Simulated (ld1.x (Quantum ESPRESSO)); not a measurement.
# Lu: related potentials compared, part 3 of 4

Aim: generate and test one potential in full, then change a few of its settings and see what happens to hardness, ghosts and transferability.

ld1.x (Quantum ESPRESSO) 7.5; first potential LDA (PZ), scalar-relativistic. Earlier steps stand in the parts before.

### 6 Changed: waves 5s (bound): rcut 1.50, rcutus 1.75 bohr; 6s (bound): rcut 1.50, rcutus 1.75 bohr …

In full, the change is: waves 5s (bound): rcut 1.50, rcutus 1.75 bohr; 6s (bound): rcut 1.50, rcutus 1.75 bohr; 4f (bound): rcut 0.85, rcutus 1.44 bohr; 4f channel at 1.25 Ry: rcut 0.85, rcutus 1.44 bohr.

Lu.in reads:

```
 &input
   title='Lu', zed=71., rel=1, dft='PZ', iswitch=3,
   config='[Xe] 4f14 5d1 6s2 6p0',
   nld=4, rlderiv=3.40, eminld=-6.0, emaxld=5.0, deld=0.02
 /
 &inputp
   pseudotype=3, lpaw=.true., tm=.true., lloc=-1, rcloc=1.75,
   nlcc=.true., new_core_ps=.true., rcore=0.55,
   which_augfun='BG', rmatch_augfun=0.65,
   file_pseudopw='Lu.UPF', file_wfcaegen='ae.wfc', file_wfcncgen='nc.wfc', file_beta='beta', file_chi='chi', file_wfcusgen='us.wfc'
 /
8
5S  1  0   2.00   0.00  1.50  1.75  0.0
6S  2  0   2.00   0.00  1.50  1.75  0.0
5P  2  1   6.00   0.00  1.85  2.35  0.0
6P  3  1   0.00   0.00  1.85  2.35  0.0
5D  3  2   1.00   0.00  2.40  3.15  0.0
5D  3  2   0.00   5.25  2.40  3.15  0.0
4F  4  3  14.00   0.00  0.85  1.44  0.0
4F  4  3   0.00   1.25  0.85  1.44  0.0
 &test
   configts(1)='4f14 5s2 5p6 5d1 6s2 6p0'
 /
```

Launch:

```sh
$ ld1.x < Lu.in > Lu.out
```

What the program wrote to Lu.out (without the banner and most projector matrices):

```text
     Program LD1 v.7.5
     [... all-electron run as in step 2 ...]


     --------------------- Generating PAW atomic setup --------------------

      Generating local potential from pseudized AE potential:
      Matching radius rcloc =   1.7500

      Local pseudo, rcloc= 1.755 Estimated cut-off energy=     8.10 Ry

      Computing core charge for nlcc:

       r > 0.56 : true rho core
      Core charge pseudized with two Bessel functions
      Integrated core pseudo-charge :  25.19
      Wfc-us  5S rcutus= 1.755  Estimated cut-off energy=    17.54 Ry
      Wfc-us  6S rcutus= 1.755  Estimated cut-off energy=    34.58 Ry
      Wfc-us  5P rcutus= 2.369  Estimated cut-off energy=    15.35 Ry
      Wfc-us  6P rcutus= 2.369  Estimated cut-off energy=    28.71 Ry
      Wfc-us  5D rcutus= 3.118  Estimated cut-off energy=    11.78 Ry
      Wfc-us  5D rcutus= 3.118  Estimated cut-off energy=    18.47 Ry
      Wfc-us  4F rcutus= 1.437  Estimated cut-off energy=    77.91 Ry
      Wfc-us  4F rcutus= 1.437  Estimated cut-off energy=   132.62 Ry

     Required augmentation: BG   radius:    0.650000
     Message from routine us2paw:
     WARNING: using Bloechl style augmentation functions is not a good idea, as analytical overlap are not implemented in pwscf: use BESSEL or GAUSS instead.
     Message from routine us2paw:
     WARNING: using Bloechl style augmentation functions is not a good idea, as analytical overlap are not implemented in pwscf: use BESSEL or GAUSS instead.
     Message from routine us2paw:
     WARNING: using Bloechl style augmentation functions is not a good idea, as analytical overlap are not implemented in pwscf: use BESSEL or GAUSS instead.
     Message from routine us2paw:
     WARNING: using Bloechl style augmentation functions is not a good idea, as analytical overlap are not implemented in pwscf: use BESSEL or GAUSS instead.
     [... 1 repeated line left out ...]
     WARNING: using Bloechl style augmentation functions is not a good idea, as analytical overlap are not implemented in pwscf: use BESSEL or GAUSS instead.
     [... 1 repeated line left out ...]
     WARNING: using Bloechl style augmentation functions is not a good idea, as analytical overlap are not implemented in pwscf: use BESSEL or GAUSS instead.
     [... 1 repeated line left out ...]
     WARNING: using Bloechl style augmentation functions is not a good idea, as analytical overlap are not implemented in pwscf: use BESSEL or GAUSS instead.
     [... 1 repeated line left out ...]
     WARNING: using Bloechl style augmentation functions is not a good idea, as analytical overlap are not implemented in pwscf: use BESSEL or GAUSS instead.
     [... 1 repeated line left out ...]
     WARNING: using Bloechl style augmentation functions is not a good idea, as analytical overlap are not implemented in pwscf: use BESSEL or GAUSS instead.
     [... 1 repeated line left out ...]
     WARNING: using Bloechl style augmentation functions is not a good idea, as analytical overlap are not implemented in pwscf: use BESSEL or GAUSS instead.
     [... 1 repeated line left out ...]
     WARNING: using Bloechl style augmentation functions is not a good idea, as analytical overlap are not implemented in pwscf: use BESSEL or GAUSS instead.
     [... 1 repeated line left out ...]
     WARNING: using Bloechl style augmentation functions is not a good idea, as analytical overlap are not implemented in pwscf: use BESSEL or GAUSS instead.
     [... 1 repeated line left out ...]
     WARNING: using Bloechl style augmentation functions is not a good idea, as analytical overlap are not implemented in pwscf: use BESSEL or GAUSS instead.
     [... 1 repeated line left out ...]
     WARNING: using Bloechl style augmentation functions is not a good idea, as analytical overlap are not implemented in pwscf: use BESSEL or GAUSS instead.
     [... 1 repeated line left out ...]
     WARNING: using Bloechl style augmentation functions is not a good idea, as analytical overlap are not implemented in pwscf: use BESSEL or GAUSS instead.
     [... 1 repeated line left out ...]
     WARNING: using Bloechl style augmentation functions is not a good idea, as analytical overlap are not implemented in pwscf: use BESSEL or GAUSS instead.
     [... 1 repeated line left out ...]
     WARNING: using Bloechl style augmentation functions is not a good idea, as analytical overlap are not implemented in pwscf: use BESSEL or GAUSS instead.
     [... 1 repeated line left out ...]
     WARNING: using Bloechl style augmentation functions is not a good idea, as analytical overlap are not implemented in pwscf: use BESSEL or GAUSS instead.
     [... 1 repeated line left out ...]
     WARNING: using Bloechl style augmentation functions is not a good idea, as analytical overlap are not implemented in pwscf: use BESSEL or GAUSS instead.
     [... 1 repeated line left out ...]
     WARNING: using Bloechl style augmentation functions is not a good idea, as analytical overlap are not implemented in pwscf: use BESSEL or GAUSS instead.
     [... 1 repeated line left out ...]
     WARNING: using Bloechl style augmentation functions is not a good idea, as analytical overlap are not implemented in pwscf: use BESSEL or GAUSS instead.
     [... 1 repeated line left out ...]
     WARNING: using Bloechl style augmentation functions is not a good idea, as analytical overlap are not implemented in pwscf: use BESSEL or GAUSS instead.
     [... 1 repeated line left out ...]
     WARNING: using Bloechl style augmentation functions is not a good idea, as analytical overlap are not implemented in pwscf: use BESSEL or GAUSS instead.
     [... 1 repeated line left out ...]
     WARNING: using Bloechl style augmentation functions is not a good idea, as analytical overlap are not implemented in pwscf: use BESSEL or GAUSS instead.
     [... 1 repeated line left out ...]
     WARNING: using Bloechl style augmentation functions is not a good idea, as analytical overlap are not implemented in pwscf: use BESSEL or GAUSS instead.
     [... 1 repeated line left out ...]
     WARNING: using Bloechl style augmentation functions is not a good idea, as analytical overlap are not implemented in pwscf: use BESSEL or GAUSS instead.
     [... 1 repeated line left out ...]
     WARNING: using Bloechl style augmentation functions is not a good idea, as analytical overlap are not implemented in pwscf: use BESSEL or GAUSS instead.
     [... 1 repeated line left out ...]
     WARNING: using Bloechl style augmentation functions is not a good idea, as analytical overlap are not implemented in pwscf: use BESSEL or GAUSS instead.
     [... 1 repeated line left out ...]
     WARNING: using Bloechl style augmentation functions is not a good idea, as analytical overlap are not implemented in pwscf: use BESSEL or GAUSS instead.
     [... 1 repeated line left out ...]
     WARNING: using Bloechl style augmentation functions is not a good idea, as analytical overlap are not implemented in pwscf: use BESSEL or GAUSS instead.
     Gaussians generated with zeta:    79.964867

     Estimated PAW energy =-1062.364380 Ryd

     The PAW screened D coefficients
     7.85736     2.97259     0.00000     0.00000     0.00000     0.00000
     0.00000     0.00000
     2.97259     1.06056     0.00000     0.00000     0.00000     0.00000
     0.00000     0.00000
     0.00000     0.00000    -0.31098     0.77531     0.00000     0.00000
     0.00000     0.00000
     0.00000     0.00000     0.77531     0.37492     0.00000     0.00000
     0.00000     0.00000
     0.00000     0.00000     0.00000     0.00000    -0.08047     0.09624
     0.00000     0.00000
     0.00000     0.00000     0.00000     0.00000     0.09624     0.74673
     0.00000     0.00000
     0.00000     0.00000     0.00000     0.00000     0.00000     0.00000
    -2.52672    -3.38669
     0.00000     0.00000     0.00000     0.00000     0.00000     0.00000
    -3.38669   -15.12419

     The PAW descreened D coefficients (US)
   -72.05277   -28.93325     0.00000     0.00000     0.00000     0.00000
     0.00000     0.00000
   -28.93325   -11.65931     0.00000     0.00000     0.00000     0.00000
     0.00000     0.00000
     0.00000     0.00000    34.15464   -17.73544     0.00000     0.00000
     0.00000     0.00000
     0.00000     0.00000   -17.73544   -17.46749     0.00000     0.00000
     0.00000     0.00000
     0.00000     0.00000     0.00000     0.00000    26.41484    23.19485
     0.00000     0.00000
     0.00000     0.00000     0.00000     0.00000    23.19485     7.82580
     0.00000     0.00000
     0.00000     0.00000     0.00000     0.00000     0.00000     0.00000
    87.25434    17.82685
     0.00000     0.00000     0.00000     0.00000     0.00000     0.00000
    17.82685   -57.14531

     ------------------- End of pseudopotential generation -------------------

     [... all-electron run as in step 2 ...]


     Computing logarithmic derivative in   3.38241
     Computing logarithmic derivative in   3.38241
     Computing the partial wave expansion
     R is outside the sphere for l=    0 j= 0.00
     R is outside the sphere for l=    0 j= 0.00
     R is outside the sphere for l=    1 j= 0.00
     R is outside the sphere for l=    1 j= 0.00
     R is outside the sphere for l=    2 j= 0.00
     R is outside the sphere for l=    2 j= 0.00
     R is outside the sphere for l=    3 j= 0.00
     R is outside the sphere for l=    3 j= 0.00

     ---------------------- Testing the pseudopotential ----------------------

     Lu
     scalar relativistic calculation

     atomic number is 71.00   valence charge is 25.00
     dft = SLA  PZ   NOGX NOGC   lsd =0 sic =0 latt =0  beta=0.20 tr2=1.0E-14
     mesh =1271 r(mesh) = 100.71756 xmin = -7.00 dx = 0.01250

     n l     nl             e AE (Ry)        e PS (Ry)    De AE-PS (Ry)
     4 3     4F   1(14.00)       -0.72079       -0.72088        0.00009
     1 0     5S   1( 2.00)       -4.49721       -4.49711       -0.00009
     2 1     5P   1( 6.00)       -2.33576       -2.33576       -0.00000
     3 2     5D   1( 1.00)       -0.14105       -0.14102       -0.00003
     2 0     6S   1( 2.00)       -0.35336       -0.35335       -0.00001
     3 1     6P   1( 0.00)       -0.10286       -0.10287        0.00000

     eps = 3.0E-15  iter = 19

     Etot =  -29109.052365 Ry,  -14554.526183 Ha, -396048.833585 eV
     Etotps = -1062.364376 Ry,    -531.182188 Ha,  -14454.203679 eV

     Ekin =     986.461147 Ry,     493.230574 Ha,   13421.487645 eV
     Encl =   -1995.722235 Ry,    -997.861118 Ha,  -27153.184289 eV
     Ehrt =     529.553695 Ry,     264.776847 Ha,    7204.945063 eV
     Ecxc =    -582.656982 Ry,    -291.328491 Ha,   -7927.452098 eV
     (Ecc =    -103.302745 Ry,     -51.651373 Ha,   -1405.505450 eV)

     ---------------------- End of pseudopotential test ----------------------
```

It took 3 s on 1 thread, shared host. This counts the later configuration tests of the new file too.

The test run was repeated on this file; only its results are given.

7 tests gave no usable energy difference (4f14 5s2 5p6 5d0 6s0 6p0; 4f14 5s2 5p6 5d0 6s2 6p0; 4f14 5s2 5p6 5d1 6s1.5 6p0; 4f13 5s2 5p6 5d0 6s0 6p0; others); the test run stopped with "negative rho".

The tests as a table, with energies relative to 4f14 5s2 5p6 5d1 6s2 6p0.

```tsv
valence configuration	charge	ΔE all-electron (eV)	error AE − PS (meV)
4f14 5s2 5p6 5d1 6s1 6p0	+1	7.581	-16
4f14 5s2 5p6 5d1 6s0 6p0	+2	21.153	-73
```

Against the first potential, the largest error in the tests that it solved is -73 meV (4f14 5s2 5p6 5d1 6s0 6p0) and the overlap operator is still not positive definite.

(Part 3 of 4 ends here.)
